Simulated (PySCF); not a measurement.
# C₅H₁₀OSe: a tour of settings, part 2 of 2

PySCF 2.14.0. Atoms count from 0. Earlier steps stand in the parts before.

## Step 5: Indirect couplings: PBE0/3-21G

The job: settings as JSON, then the geometry in Å.

```
{"job": {"kind": "j", "xc": "PBE0", "basis": "3-21G", "scf": {"conv": 1e-08, "damp": 0.2}}, "charge": 0, "multiplicity": 1}
C     -2.350584     0.589199     0.098722
C     -0.884309     0.348378     0.404965
C     -0.443357    -1.058988     0.017424
O      0.873600    -1.379068     0.397167
C      1.857954    -0.689285    -0.334733
C      1.909890     0.798598    -0.024969
Se     0.235593     1.668475    -0.584390
H     -2.627904     1.608622     0.362123
H     -2.971296    -0.101700     0.666641
H     -2.546248     0.442441    -0.962584
H     -0.672281     0.515974     1.465975
H     -0.569975    -1.197956    -1.068428
H     -1.072735    -1.787570     0.538290
H      2.805807    -1.155805    -0.050522
H      1.698581    -0.838043    -1.414747
H      2.028591     0.967103     1.046885
H      2.721675     1.281654    -0.567728
```

Level: PBE0/3-21G indirect spin-spin coupling, non-relativistic, gas phase.

Output:

```text
damping 0.20 in the first 6 cycles
final grid: 134048 points
cycle   1  E = -2659.8165115641  dE = -1.582e+00  |g| = 5.125e-01  |ddm| = 3.994e+00
cycle   2  E = -2659.8380450701  dE = -2.153e-02  |g| = 4.447e-01  |ddm| = 1.116e+00
cycle   3  E = -2659.8435139838  dE = -5.469e-03  |g| = 4.206e-01  |ddm| = 8.732e-01
cycle   4  E = -2659.8445385407  dE = -1.025e-03  |g| = 4.071e-01  |ddm| = 8.394e-01
cycle   5  E = -2659.8463791369  dE = -1.841e-03  |g| = 3.995e-01  |ddm| = 8.308e-01
cycle   6  E = -2659.8095077781  dE =  3.687e-02  |g| = 5.948e-01  |ddm| = 1.076e+00
cycle   7  E = -2659.7419612536  dE =  6.755e-02  |g| = 8.719e-01  |ddm| = 1.471e+00
cycle   8  E = -2659.8742291762  dE = -1.323e-01  |g| = 1.983e-02  |ddm| = 7.675e-01
cycle   9  E = -2659.8742913249  dE = -6.215e-05  |g| = 9.636e-03  |ddm| = 3.439e-02
cycle  10  E = -2659.8743166308  dE = -2.531e-05  |g| = 1.453e-03  |ddm| = 1.406e-02
cycle  11  E = -2659.8743171507  dE = -5.199e-07  |g| = 4.923e-04  |ddm| = 2.542e-03
cycle  12  E = -2659.8743172100  dE = -5.933e-08  |g| = 7.664e-05  |ddm| = 6.087e-04
cycle  13  E = -2659.8743172116  dE = -1.532e-09  |g| = 2.648e-05  |ddm| = 1.367e-04
converged SCF energy = -2659.8743172116

Indirect spin-spin couplings (Hz)
  i      j    bonds     total        FC       PSO       DSO        SD
  0 C    1 C    1     29.529    29.550    -0.326     0.305         -
  0 C    2 C    2     -0.237    -0.234    -0.068     0.065         -
  0 C    3 O    3     -0.353    -0.489     0.110     0.027         -
  0 C    4 C    4     -0.294    -0.248     0.016    -0.061         -
  0 C    5 C    3      1.530     1.623     0.004    -0.098         -
  0 C    7 H    1    100.652    98.625     1.105     0.922         -
  0 C    8 H    1     99.700    97.695     1.133     0.872         -
  0 C    9 H    1     99.947    97.897     1.106     0.944         -
  0 C   10 H    2     -3.530    -3.680     0.098     0.053         -
  0 C   11 H    3      0.794     0.645    -0.016     0.166         -
  0 C   12 H    3      1.663     1.517    -0.005     0.151         -
  0 C   13 H    5      0.712     0.924     0.125    -0.337         -
  0 C   15 H    4     -0.525    -0.329     0.073    -0.269         -
  1 C    2 C    1     30.179    30.455    -0.642     0.366         -
  1 C    3 O    2     -1.640    -1.740     0.148    -0.048         -
  1 C    4 C    3      1.032     1.030    -0.041     0.043         -
  1 C    5 C    2     -0.461    -0.576     0.069     0.046         -
  1 C    7 H    2     -4.151    -4.360     0.018     0.191         -
  1 C    8 H    2     -2.564    -2.821     0.120     0.137         -
  1 C    9 H    2     -4.731    -4.947     0.017     0.199         -
  1 C   10 H    1    113.558   111.373     0.560     1.625         -
  1 C   11 H    2     -1.800    -2.048    -0.060     0.308         -
  1 C   12 H    2     -0.886    -1.148     0.035     0.226         -
  1 C   13 H    4     -0.855    -0.671     0.111    -0.295         -
  1 C   14 H    4      0.830     0.804     0.039    -0.013         -
  1 C   15 H    3      0.867     0.647     0.008     0.212         -
  1 C   16 H    3      2.952     3.321     0.134    -0.503         -
  2 C    3 O    1     20.763    21.097    -0.150    -0.183         -
  2 C    4 C    2     -2.375    -2.196    -0.212     0.033         -
  2 C    5 C    3      0.616     0.606    -0.029     0.038         -
  2 C    7 H    3      9.272     9.416     0.150    -0.294         -
  2 C    8 H    3      2.131     1.967    -0.030     0.194         -
  2 C    9 H    3      2.248     2.044    -0.036     0.240         -
  2 C   10 H    2     -3.170    -3.370    -0.037     0.238         -
  2 C   11 H    1    108.806   107.130     0.285     1.391         -
  2 C   12 H    1    109.110   107.532     0.286     1.292         -
  2 C   13 H    3      5.847     6.206     0.127    -0.485         -
  2 C   14 H    3      2.278     2.083    -0.037     0.231         -
  2 C   15 H    4      0.178     0.196     0.036    -0.054         -
  2 C   16 H    4     -0.652    -0.398     0.099    -0.353         -
  3 O    4 C    1     20.924    21.274    -0.170    -0.179         -
  3 O    5 C    2     -1.564    -1.672     0.148    -0.041         -
  3 O    7 H    4     -0.175    -0.313    -0.024     0.162         -
  3 O    9 H    4      0.269     0.167    -0.003     0.106         -
  3 O   10 H    3     -0.635    -0.464    -0.027    -0.144         -
  3 O   11 H    2     -2.111    -1.771    -0.315    -0.026         -
  3 O   12 H    2    -10.970   -10.446    -0.469    -0.055         -
  3 O   13 H    2    -11.219   -10.712    -0.467    -0.039         -
  3 O   14 H    2     -2.186    -1.851    -0.319    -0.016         -
  3 O   15 H    3     -0.621    -0.468    -0.039    -0.114         -
  3 O   16 H    3     -2.129    -2.364     0.044     0.190         -
  4 C    5 C    1     29.016    29.226    -0.542     0.332         -
  4 C    7 H    5     -0.293    -0.065     0.094    -0.322         -
  4 C   11 H    3      2.219     2.023    -0.032     0.228         -
  4 C   12 H    3      5.559     5.918     0.126    -0.484         -
  4 C   13 H    1    109.488   107.931     0.338     1.219         -
  4 C   14 H    1    108.962   107.306     0.334     1.322         -
  4 C   15 H    2     -3.468    -3.617    -0.001     0.150         -
  4 C   16 H    2     -1.577    -1.747     0.040     0.131         -
  5 C    8 H    4      0.929     1.147     0.108    -0.326         -
  5 C    9 H    4     -0.364    -0.055     0.079    -0.389         -
  5 C   10 H    3      0.784     0.556     0.005     0.224         -
  5 C   11 H    4      0.893     0.871     0.061    -0.039         -
  5 C   12 H    4     -0.893    -0.705     0.133    -0.321         -
  5 C   13 H    2     -0.729    -0.934     0.080     0.126         -
  5 C   14 H    2     -1.844    -2.034    -0.025     0.214         -
  5 C   15 H    1    110.464   108.338     0.714     1.412         -
  5 C   16 H    1    105.655   103.513     0.773     1.369         -
  7 H    8 H    2    -14.172   -13.158     1.039    -2.053         -
  7 H    9 H    2    -13.610   -12.831     0.996    -1.775         -
  7 H   10 H    3      3.255     2.889     0.008     0.358         -
  7 H   11 H    4     -1.036    -0.400     0.559    -1.195         -
  7 H   12 H    4     -1.017    -0.380     0.586    -1.223         -
  7 H   13 H    6     -0.903    -0.011     0.458    -1.351         -
  7 H   14 H    6     -0.835     0.004     0.361    -1.199         -
  7 H   15 H    5     -0.718    -0.012     0.174    -0.880         -
  7 H   16 H    5     -1.290     0.070     0.347    -1.708         -
  8 H    9 H    2    -13.571   -12.609     1.006    -1.968         -
  8 H   10 H    3      2.932     2.746     0.025     0.162         -
  8 H   11 H    4     -0.193    -0.163     0.139    -0.169         -
  8 H   12 H    4      0.638    -0.380    -0.658     1.677         -
  8 H   13 H    6     -0.714    -0.020     0.429    -1.123         -
  8 H   14 H    6     -0.516     0.019     0.359    -0.893         -
  8 H   15 H    5     -0.701    -0.137     0.317    -0.880         -
  8 H   16 H    5     -0.414     0.660     0.478    -1.552         -
  9 H   10 H    3      9.220    10.454     0.991    -2.225         -
  9 H   11 H    4      1.034    -0.239    -0.697     1.969         -
  9 H   13 H    6     -0.775    -0.012     0.417    -1.180         -
  9 H   15 H    5     -1.095     0.015     0.394    -1.503         -
  9 H   16 H    5     -1.250    -0.008     0.330    -1.571         -
 10 H   11 H    3      6.585     7.727     0.956    -2.098         -
 10 H   12 H    3      2.434     2.108     0.027     0.300         -
 10 H   13 H    5     -0.533     0.042     0.359    -0.933         -
 10 H   14 H    5     -0.885    -0.055     0.526    -1.356         -
 10 H   15 H    4      1.328    -0.073    -0.698     2.100         -
 10 H   16 H    4     -1.576    -0.500     0.427    -1.503         -
 11 H   12 H    2    -12.338   -11.898     0.694    -1.135         -
 11 H   13 H    4     -1.296    -0.458     0.533    -1.372         -
 11 H   14 H    4      1.823     0.164    -0.975     2.634         -
 11 H   15 H    5     -0.947    -0.061     0.533    -1.419         -
 11 H   16 H    5     -0.715     0.011     0.361    -1.087         -
 12 H   13 H    4     -1.746    -0.598     0.630    -1.777         -
 12 H   14 H    4     -1.279    -0.453     0.526    -1.352         -
 12 H   15 H    5     -0.596     0.023     0.384    -1.004         -
 12 H   16 H    5     -0.195     0.972     0.643    -1.810         -
 13 H   14 H    2    -12.476   -11.907     0.798    -1.366         -
 13 H   15 H    3      2.486     2.268     0.065     0.152         -
 13 H   16 H    3      2.436     2.186     0.066     0.184         -
 14 H   15 H    3      7.389     8.647     0.951    -2.209         -
 14 H   16 H    3      1.612     1.188     0.023     0.401         -
 15 H   16 H    2    -12.598   -12.404     0.941    -1.135         -
```

It took 16 s on 1 thread of Arm Neoverse V2, shared host; peak memory 0.76 GiB.

This basis has no tight s functions, so the Fermi-contact terms are rough.

This run: J(C1,H10) 113.6 Hz, J(C5,H15) 110.5 Hz, J(C4,H13) 109.5 Hz (means over like pairs).

## Step 6: TDDFT and polarisability: PBE/6-31G in methanol

Same as in step 5 but for these lines:

```diff
@@ -1,2 +1,2 @@
-{"job": {"kind": "j", "xc": "PBE0", "basis": "3-21G", "scf": {"conv": 1e-08, "damp": 0.2}}, "charge": 0, "multiplicity": 1}
+{"job": {"kind": "uv", "xc": "PBE", "basis": "6-31G", "solvent": "methanol", "nstates": 25, "ntriplets": 5, "tda": true}, "charge": 0, "multiplicity": 1}
 C     -2.350584     0.589199     0.098722
```

With the program's defaults for keys left out, this is: TDA PBE/6-31G, vertical, IEF-PCM methanol (non-equilibrium linear response), core orbitals frozen in the response.

Output:

```text
coarse grid: 63136 points
cycle   1  E = -2672.0703906087  dE = -2.063e-01  |g| = 6.545e-01  |ddm| = 3.957e+00
cycle   2  E = -2671.9047578933  dE =  1.656e-01  |g| = 1.115e+00  |ddm| = 2.279e+00
cycle   3  E = -2672.1636145171  dE = -2.589e-01  |g| = 1.439e-01  |ddm| = 1.612e+00
cycle   4  E = -2672.1678151555  dE = -4.201e-03  |g| = 3.516e-02  |ddm| = 1.918e-01
cycle   5  E = -2672.1680648486  dE = -2.497e-04  |g| = 1.509e-02  |ddm| = 5.826e-02
cycle   6  E = -2672.1681208801  dE = -5.603e-05  |g| = 3.461e-03  |ddm| = 2.431e-02
cycle   7  E = -2672.1681233980  dE = -2.518e-06  |g| = 1.202e-03  |ddm| = 4.367e-03
final grid: 134048 points
cycle   8  E = -2672.1681247295  dE =  4.854e-07  |g| = 1.869e-03  |ddm| = 3.465e-03
cycle   9  E = -2672.1681230943  dE =  1.635e-06  |g| = 3.101e-03  |ddm| = 5.249e-03
cycle  10  E = -2672.1681256050  dE = -2.511e-06  |g| = 2.911e-04  |ddm| = 3.470e-03
cycle  11  E = -2672.1681256251  dE = -2.014e-08  |g| = 2.523e-05  |ddm| = 4.013e-04
cycle  12  E = -2672.1681256253  dE = -1.455e-10  |g| = 4.852e-06  |ddm| = 3.221e-05
converged SCF energy = -2672.1681256253

Static polarisability (au): isotropic 102.805, principal 84.876 104.416 119.123

Singlet excitations
state   eV       nm        f      main configurations
  1   4.6879    264.5   0.00059   H->L 0.99
  2   5.4090    229.2   0.00233   H-1->L 0.98
  3   6.0642    204.5   0.00510   H->L+1 0.93
  4   6.5722    188.6   0.06197   H-2->L 0.87
  5   6.6331    186.9   0.00549   H-1->L+1 0.91
  6   7.0852    175.0   0.01344   H->L+3 0.91, H->L+2 0.08
  7   7.1170    174.2   0.04249   H->L+2 0.84, H->L+3 0.08
  8   7.4481    166.5   0.01119   H-3->L 0.52, H-2->L+1 0.39
  9   7.6419    162.2   0.02673   H->L+4 0.88
 10   7.8054    158.8   0.07666   H-4->L 0.31, H-2->L+1 0.21, H-3->L+1 0.10
 11   7.8870    157.2   0.08098   H-4->L 0.41, H-2->L+1 0.22, H-3->L 0.12
 12   7.9885    155.2   0.01931   H-1->L+3 0.94
 13   8.0369    154.3   0.01078   H-1->L+2 0.59, H-5->L 0.24, H->L+5 0.09
 14   8.1107    152.9   0.02190   H->L+5 0.80, H-1->L+2 0.16
 15   8.1408    152.3   0.01497   H-5->L 0.60, H-1->L+2 0.15, H-3->L+1 0.11
 16   8.5077    145.7   0.00542   H-1->L+4 0.96
 17   8.5757    144.6   0.20519   H-3->L+1 0.40, H->L+6 0.23, H-6->L 0.20
 18   8.5948    144.3   0.03846   H->L+6 0.73, H-3->L+1 0.14
 19   8.7197    142.2   0.00934   H->L+7 0.84, H-6->L 0.11
 20   8.7398    141.9   0.03487   H->L+8 0.51, H-6->L 0.29, H->L+7 0.11
 21   8.7493    141.7   0.08711   H->L+8 0.46, H-6->L 0.26
 22   8.9512    138.5   0.01921   H-2->L+2 0.41, H-7->L 0.34, H-2->L+3 0.12
 23   8.9612    138.4   0.00184   H-7->L 0.54, H-2->L+3 0.29, H-2->L+2 0.10
 24   9.0098    137.6   0.06847   H->L+9 0.44, H-2->L+3 0.29, H-1->L+5 0.21
 25   9.0224    137.4   0.03144   H->L+9 0.47, H-2->L+3 0.15, H-1->L+5 0.13

Triplet excitations (Tamm-Dancoff, eV): 4.2119 5.2284 5.3127 6.0831 6.3363
```

It took 15 s on 1 thread of Arm Neoverse V2, shared host; peak memory 0.61 GiB.

Frontier orbitals and where they lie:

| orbital | eV | atoms |
| --- | --- | --- |
| HOMO−3 | -7.48 | Se6 25 %, C1 16 %, C5 10 % |
| HOMO−2 | -6.77 | O3 29 %, Se6 22 %, C1 8 % |
| HOMO−1 | -5.77 | O3 60 %, Se6 13 %, C1 7 % |
| HOMO | -4.91 | Se6 78 %, O3 7 % |
| LUMO | -0.44 | Se6 50 %, C1 24 %, C5 17 % |
| LUMO+1 | 0.70 | Se6 46 %, C5 25 %, C1 17 % |
| LUMO+2 | 2.09 | C4 21 %, C2 19 %, O3 13 % |

With each of the 25 states as a Gaussian band of 0.4 eV half-width at 1/e, the curve within the window shown has maxima at 184 nm (ε 3,300), 155 nm (ε 10,000), 143 nm (ε 18,000) L/(mol cm). Beyond the last state computed it falls off for lack of states. The curve at chosen wavelengths:

(nm, ε (L/mol/cm)): (133, 3569), (140, 15462), (147, 14435), (153, 10107), (160, 8979), (167, 4842), (174, 3392), (181, 3291), (187, 3257), (194, 2395), (201, 1168), (208, 464), (215, 207), (221, 138), (228, 113), (235, 92), (242, 65), (249, 44), (255, 34), (262, 29), (269, 25), (276, 19), (283, 13), (289, 9), (296, 5), (303, 3)

Ground-state properties from the same run:

| property | computed |
| --- | --- |
| dipole moment (D) | 0.68 |
| polarisability (Å³) | 15.23 |
| HOMO–LUMO gap (eV) | 4.47 |
| −ε(HOMO) (eV) | 4.91 |

## Step 7: Side by side: NMR shifts

Shifts (ppm) of some atoms, chosen among heavy atoms and hydrogens apart, with basis size and wall time:

| run | C2 | C4 | C1 | C5 | H12 | H16 | O3 | functions | time |
| --- | --- | --- | --- | --- | --- | --- | --- | --- | --- |
| OPBE/6-31G | 75.1 | 68.2 | 38.1 | 29.0 | 4.64 | 2.00 | 37.6 | 101 | 21 s |
| B97-D/ANO-RCC-VDZP | 81.6 | 73.7 | 46.6 | 35.2 | 4.48 | 2.28 | 61.7 | 161 | 2.2 min |

## Step 8: Run by run: spin-spin couplings

Couplings (Hz), each a mean over the pairs like the one named, with basis size and wall time:

| run | C4–H13 | C2–H12 | C1–H10 | C5–H15 | C5–H16 | C4–H14 | C2–H11 | functions | time |
| --- | --- | --- | --- | --- | --- | --- | --- | --- | --- |
| OLYP/def2-SVP | 187.0 | 183.7 | 172.5 | 170.9 | 172.4 | 164.7 | 163.2 | 166 | 30 s |
| PBE0/3-21G | 109.5 | 109.1 | 113.6 | 110.5 | 105.7 | 109.0 | 108.8 | 96 | 16 s |

## Step 9: Results

The summary covers parts 1 to 2.

| quantity | value |
| --- | --- |
| 13C shifts against TMS (OPBE/6-31G) | 75.1, 68.2, 38.1, 29.0, 19.5 ppm |
| 1H shifts against TMS (OPBE/6-31G, means over atoms taken as alike) | 4.64, 4.64, 3.74, 3.68, 3.26, 3.07, 2.00, 1.24 ppm |
| 17O shifts against H2O (OPBE/6-31G) | 37.6 ppm |
| shieldings of Se (OPBE/6-31G) | Se6 1689.8 ppm |
| largest coupling of the table (OLYP/def2-SVP) | 1J(C,H) C4–H13, 187.0 Hz |
| lowest singlet (PBE/6-31G) | 4.69 eV (264 nm), f = 0.001 |
| brightest single state of those computed | state 17, 8.58 eV, f = 0.205 |
| lowest triplet | 4.21 eV |
| range of the shift of O3 | 37.6 to 61.7 ppm |
| range of J(C4,H13), mean over like pairs | 109.5 to 187.0 Hz |

Single values in the summary come from the first sound run of each kind (OPBE/6-31G; OLYP/def2-SVP; PBE/6-31G), which need not be the best level. At OPBE/6-31G: The widest tensor belongs to Se6: span 665 ppm, with a paramagnetic part of -1301 ppm. Of the pairs tabulated at OLYP/def2-SVP, C4–H13 couples most strongly (187.0 Hz; Fermi contact 186.0 Hz). Couplings across rotatable bonds belong to this one conformer; where others are populated, the observed values are averages. The first singlet state (HOMO→LUMO 0.99) lies at 4.69 eV and is dark; of the 25 states computed, the strongest absorption comes from states 17 to 18 together at 8.58 eV. The lowest triplet lies 0.48 eV below the lowest singlet. The basis of PBE/6-31G has no diffuse functions, so Rydberg states are missing and the high states are unreliable. Among the atoms with a shift in every run: Across the 2 runs the shift of O3 moves most, between 37.6 (OPBE/6-31G) and 61.7 ppm (B97-D/ANO-RCC-VDZP). Part of that comes from the computed reference. The coupling C4–H13, as a mean over pairs of its kind, runs from 109.5 Hz (PBE0/3-21G) to 187.0 Hz (OLYP/def2-SVP). Spin-orbit coupling is left out, which matters for shieldings and couplings at and beside the heavy atoms. Couplings from bases without tight functions are rough.
